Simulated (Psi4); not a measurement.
# CH2BFN− (SMILES N#C[BH2-]F) at MP2/6-311+G(d,p)

Aim: the vertical ionisation energy of CH2BFN− at MP2/6-311+G**, from 2 runs. 

The calculation is run with Psi4 1.11.

1 further run of the same task is left out (set aside as unsound or not needed).

**1. The molecule**

CH2BFN− has 6 atoms, charge -1, and is taken as a singlet. As SMILES, `N#C[BH2-]F`. The coordinates come from a GFN2-xTB relaxation.

Bond lengths: N1–C2 1.156 Å, C2–B3 1.571 Å, B3–F4 1.445 Å, B3–H5 1.222 Å, B3–H6 1.222 Å. Angles: N1–C2–B3 177.0°, C2–B3–F4 110.2°, C2–B3–H5 108.7°, C2–B3–H6 108.7°, F4–B3–H5 108.8°, F4–B3–H6 108.8°, H5–B3–H6 111.7°.

**2. A single-point energy at MP2/6-311+G(d,p)**

File input.dat:

```
memory 1600 MB

molecule {
  -1 1
  N      0.722410    -1.937290     0.820490
  C      0.334710    -0.937190     0.389970
  B     -0.120860     0.456860    -0.171960
  F     -1.451330     0.359680    -0.727330
  H      0.651130     0.794000    -1.057090
  H     -0.136070     1.263930     0.745910
  symmetry c1
}

set globals {
  basis           6-311+G**
  puream          true
  e_convergence   1e-09
  d_convergence   1e-08
  scf_type        pk
  num_frozen_docc 4
  mp2_type        conv
}

energy("mp2")
print_variables()
```

Command:

```
$ psi4 input.dat output.dat -n 1
```

output.dat:

```text
[...]
  Running in c1 symmetry.
[...]
  Nuclear repulsion =   87.630670084600951
[...]
  Multiplicity = 1
[...]
  Nalpha       = 15
  Nbeta        = 15
[...]
    Number of basis functions: 100
[...]
   @RHF iter   1:  -217.65836052614944   -1.44699e+00   4.43712e-03 DIIS/ADIIS
[...]
   @RHF iter  12:  -217.75443640480697   -3.77440e-11   9.71037e-09 DIIS
[...]
    Orbital Energies [Eh]
    ---------------------
    Doubly Occupied:
       1A    -26.041343     2A    -15.371950     3A    -11.058512
       4A     -7.408357     5A     -1.336245     6A     -1.023707
       7A     -0.603333     8A     -0.467789     9A     -0.435131
      10A     -0.426600    11A     -0.379098    12A     -0.304296
      13A     -0.298870    14A     -0.274565    15A     -0.224909
[...]
  @RHF Final Energy:  -217.75443640480697
   => Energetics <=
    Nuclear Repulsion Energy =             87.6306700846009505
    One-Electron Energy =                -479.4608000164228656
    Two-Electron Energy =                 174.0756935270149768
    Total Energy =                       -217.7544364048069667
[...]
 Multipole Moments:
 ------------------------------------------------------------------------------------
     Multipole            Electronic (a.u.)      Nuclear  (a.u.)        Total (a.u.)
 ------------------------------------------------------------------------------------
 L = 1.  Multiply by 2.5417464519 to convert [e a0] to [Debye]
 Dipole X            :         -2.2001772            1.9589977           -0.2411794
 Dipole Y            :         -1.0550129            1.1493628            0.0943498
 Dipole Z            :         -0.6867082            0.5560776           -0.1306306
 Magnitude           :                                                    0.2900582
[...]
	SCS-MP2 Total Energy (a.u.)        :  -218.35531990485063
	SOS-MP2 Total Energy (a.u.)        :  -218.30234921045596
	SCSN-MP2 Total Energy (a.u.)       :  -218.03412167121090
[...]
	SOS-PI-MP2 Total Energy (a.u.)     :  -218.39366801139744
[...]
	MP2 Total Energy (a.u.)            :  -218.36994249269850
[...]
```

It took 4.8 s on 1 thread of Intel Xeon 6975P-C (Granite Rapids), shared host; peak memory 0.6 GiB.

**3. Doublet neutral CH2BFN**

File ch2bfn.xyz:

```xyz
6
CH2BFN
N      0.722410    -1.937290     0.820490
C      0.334710    -0.937190     0.389970
B     -0.120860     0.456860    -0.171960
F     -1.451330     0.359680    -0.727330
H      0.651130     0.794000    -1.057090
H     -0.136070     1.263930     0.745910
```

File ch2bfn.py:

```python
import psi4

psi4.set_memory('1600 MB')
psi4.set_num_threads(1)
psi4.set_output_file('output.dat', False)

with open('ch2bfn.xyz') as f:
    atoms = ''.join(f.readlines()[2:])
molecule = psi4.geometry('0 2\n' + atoms + 'symmetry c1')

psi4.set_options({
    'basis': '6-311+G**',
    'reference': 'uhf',
    'puream': True,
    'e_convergence': 1e-09,
    'd_convergence': 1e-08,
    'scf_type': 'pk',
    'num_frozen_docc': 4,
    'mp2_type': 'conv',
    'maxiter': 200,
})

e_tot, wfn = psi4.energy("mp2", molecule=molecule, return_wfn=True)
print('E =', round(e_tot, 9))
```

Command:

```
$ python ch2bfn.py
```

output.dat:

```text
[...]
  Running in c1 symmetry.
[...]
  Nuclear repulsion =   87.630670084600951
[...]
  Multiplicity = 2
[...]
  Nalpha       = 15
  Nbeta        = 14
[...]
    Number of basis functions: 100
[...]
   @UHF iter   1:  -217.48515880577995   -1.27379e+00   3.86061e-03 DIIS/ADIIS
[...]
   @UHF iter  23:  -217.57111784509087   -5.48539e-12   6.61878e-09 DIIS
[...]
   @S^2 Observed:                8.994601271E-01
[...]
    Orbital Energies [Eh]
    ---------------------
    Alpha Occupied:
       1A    -26.296780     2A    -15.625903     3A    -11.282232
       4A     -7.708461     5A     -1.586800     6A     -1.280250
       7A     -0.881332     8A     -0.716734     9A     -0.711776
      10A     -0.687738    11A     -0.630764    12A     -0.595622
      13A     -0.570595    14A     -0.535871    15A     -0.522338
    Alpha Virtual:
      16A      0.042274    17A      0.065577    18A      0.065592
      19A      0.068944    20A      0.118100    21A      0.123017
      22A      0.134283    23A      0.155882    24A      0.163727
      25A      0.193427    26A      0.223994    27A      0.253081
[...]
  @UHF Final Energy:  -217.57111784509087
   => Energetics <=
    Nuclear Repulsion Energy =             87.6306700846009505
    One-Electron Energy =                -472.1211854109168371
    Two-Electron Energy =                 166.9193974812249905
    Total Energy =                       -217.5711178450908676
  UHF NO Occupations:
  HONO-2 :   13  A 1.9870316
  HONO-1 :   14  A 1.9486226
[...]
 Multipole Moments:
 ------------------------------------------------------------------------------------
     Multipole            Electronic (a.u.)      Nuclear  (a.u.)        Total (a.u.)
 ------------------------------------------------------------------------------------
 L = 1.  Multiply by 2.5417464519 to convert [e a0] to [Debye]
 Dipole X            :         -1.4277460            1.9589977            0.5312517
 Dipole Y            :         -0.0034642            1.1493628            1.1458986
 Dipole Z            :         -0.6212136            0.5560776           -0.0651360
 Magnitude           :                                                    1.2647350
[...]
	SCS-MP2 Total Energy (a.u.)        :  -218.14462666691767
	SOS-MP2 Total Energy (a.u.)        :  -218.09242334467615
	SCSN-MP2 Total Energy (a.u.)       :  -217.84675138652608
[...]
	SOS-PI-MP2 Total Energy (a.u.)     :  -218.17930759460702
[...]
	MP2 Total Energy (a.u.)            :  -218.16214906146982
[...]
```

Standard output:

```text
E = -218.162149061
```

It took 6.9 s on 1 thread of Intel Xeon 6975P-C (Granite Rapids), shared host; peak memory 0.6 GiB.

**4. Results**

Level: MP2/6-311+G**, 4 core orbitals frozen.

```
                                                                          quantity          value
                                                     singlet CH2BFN−: total energy  -218.36994 Eh
                              singlet CH2BFN−: HOMO energy (Hartree–Fock orbitals)       -6.12 eV
                              singlet CH2BFN−: LUMO energy (Hartree–Fock orbitals)        4.96 eV
            singlet CH2BFN−: HOMO–LUMO gap (to an unbound level, set by the basis)       11.08 eV
                      singlet CH2BFN−: correlation energy (4 core orbitals frozen)     -615.5 mEh
                                              doublet neutral CH2BFN: total energy  -218.16215 Eh
doublet neutral CH2BFN: HOMO energy (Hartree–Fock orbitals) (highest over α and β)      -12.90 eV
 doublet neutral CH2BFN: LUMO energy (Hartree–Fock orbitals) (lowest over α and β)       -3.90 eV
               doublet neutral CH2BFN: correlation energy (4 core orbitals frozen)     -591.0 mEh
                         doublet neutral CH2BFN: ⟨S²⟩ of the reference determinant          0.899
                               vertical detachment energy (to the doublet neutral)       5.654 eV
```

What this shows: Removing an electron at fixed nuclei costs 5.65 eV (546 kJ/mol). ⟨S²⟩ (doublet neutral CH2BFN) is 0.90 where a pure doublet has 0.75: the reference is spin-contaminated.
